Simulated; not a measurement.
# HSE06/3-21G run of SiH2 (SMILES [SiH2])

Aim: the electronic atomisation energy of SiH2 at HSE06/3-21G, from 3 runs. 

The results are computed with an electronic-structure code.

61 further runs of the same task are left out: 61 set aside as unsound or not needed.

## 1. The molecule

SiH2: 3 atoms, total charge 0, spin state singlet. As SMILES, `[SiH2]`. Geometry: relaxed at PBE0-D4/def2-TZVP.

Bond lengths: Si1–H2 1.525 Å, Si1–H3 1.525 Å. Angles: H2–Si1–H3 91.2°.

## 2. The energy at HSE06/3-21G

job.yaml reads:

```yaml
crystal:
  periodic: [false, false, false]
  atoms:
    - {symbol: Si, position_ang: [-0.491200, 0.468600, -0.213600]}
    - {symbol: H, position_ang: [0.840300, 0.578600, 0.522500]}
    - {symbol: H, position_ang: [-0.349100, -1.047200, -0.308900]}
basis:
  gaussian:
    orbitals: 3-21G.json
hamiltonian:
  xc: hse06
accuracy: high
```

The basis set 3-21G is read from a file made from the Basis Set Exchange's data (not shown).

Launch:

```bash
dft run job.yaml --threads 1 --pin off --max-ram 2610MiB --events-out events.jsonl --progress --plain --runs-dir runs
```

The log of the run:

```text
Warning: RAYON_NUM_THREADS=1 ignored (pool sized by the plan → 1); use --threads N
Functional definition: HSE06
  name "HSE06"
  parameter a = 0.25
  parameter omega = 0.11/bohr
  exchange = pbe_x - a*pbe_x_sr(omega) + a*exact_x_sr(omega)
  correlation = pbe_c
330 factors; integrals over basis functions are off by at most 2.8e-9 eV
61 factors; integrals over basis functions are off by at most 1.5e-9 eV
mean field evaluation 1: about -7862.0642 eV, gradient 4.8e0 eV
mean field evaluation 2: about -7862.1431 eV, gradient 1.7e0 eV
mean field evaluation 4: about -7862.1584 eV, gradient 3.1e-2 eV
mean field evaluation 8: about -7862.1539 eV, gradient 3.7e-4 eV
mean field -7862.15393954 eV, -288.9288281186 hartree, gradient 2.6e-8 eV, S^2 0.000000; 0 other end points of the search recorded, 0 dependent functions left out
reference -7862.15394168 eV, -288.9288281972 hartree; 8, 8 occupied and 9, 9 virtual orbitals, 330 factors
Total energy: -7862.15394168 eV, -288.9288281972 hartree
```

Wall time 0.73 s (1 thread of Arm Neoverse V1, shared host).

## 3. The H atom at the same level

job.yaml reads:

```yaml
crystal:
  periodic: [false, false, false]
  atoms:
    - {symbol: H, position_ang: [0.000000, 0.000000, 0.000000]}
basis:
  gaussian:
    orbitals: 3-21G.json
magnetization:
  spin_polarized: true
  initial_magnetization: 1
hamiltonian:
  xc: hse06
accuracy: high
```

The basis set 3-21G is read from a file made from the Basis Set Exchange's data (not shown).

Run the same way, it converges to -0.49615 Eh (log not shown).

## 4. The Si atom at the same level

input.yaml reads:

```yaml
crystal:
  periodic: [false, false, false]
  atoms:
    - symbol: Si
      position_ang: [0.000000, 0.000000, 0.000000]
basis:
  gaussian:
    orbitals: 3-21G.json
magnetization:
  spin_polarized: true
  initial_magnetization: 2
hamiltonian:
  xc: {name: HSE06}
accuracy: high
```

The basis set 3-21G is read from a file made from the Basis Set Exchange's data (not shown).

Run the same way, it converges to -287.72037 Eh (log not shown).

## 5. Results

At HSE06/3-21G:

| quantity | value |
| --- | --- |
| molecule: total energy | -288.92883 Eh |
| H atom: total energy | -0.49615 Eh |
| H atom: ⟨S²⟩ | 0.750 |
| Si atom: total energy | -287.72037 Eh |
| Si atom: ⟨S²⟩ | 2.000 |
| electronic atomisation energy | 5.882 eV |

What this shows: Taking the molecule apart into free atoms costs 5.88 eV (568 kJ/mol), before zero-point energy and without spin-orbit coupling. The basis has no polarisation functions, which makes bonds too weak.
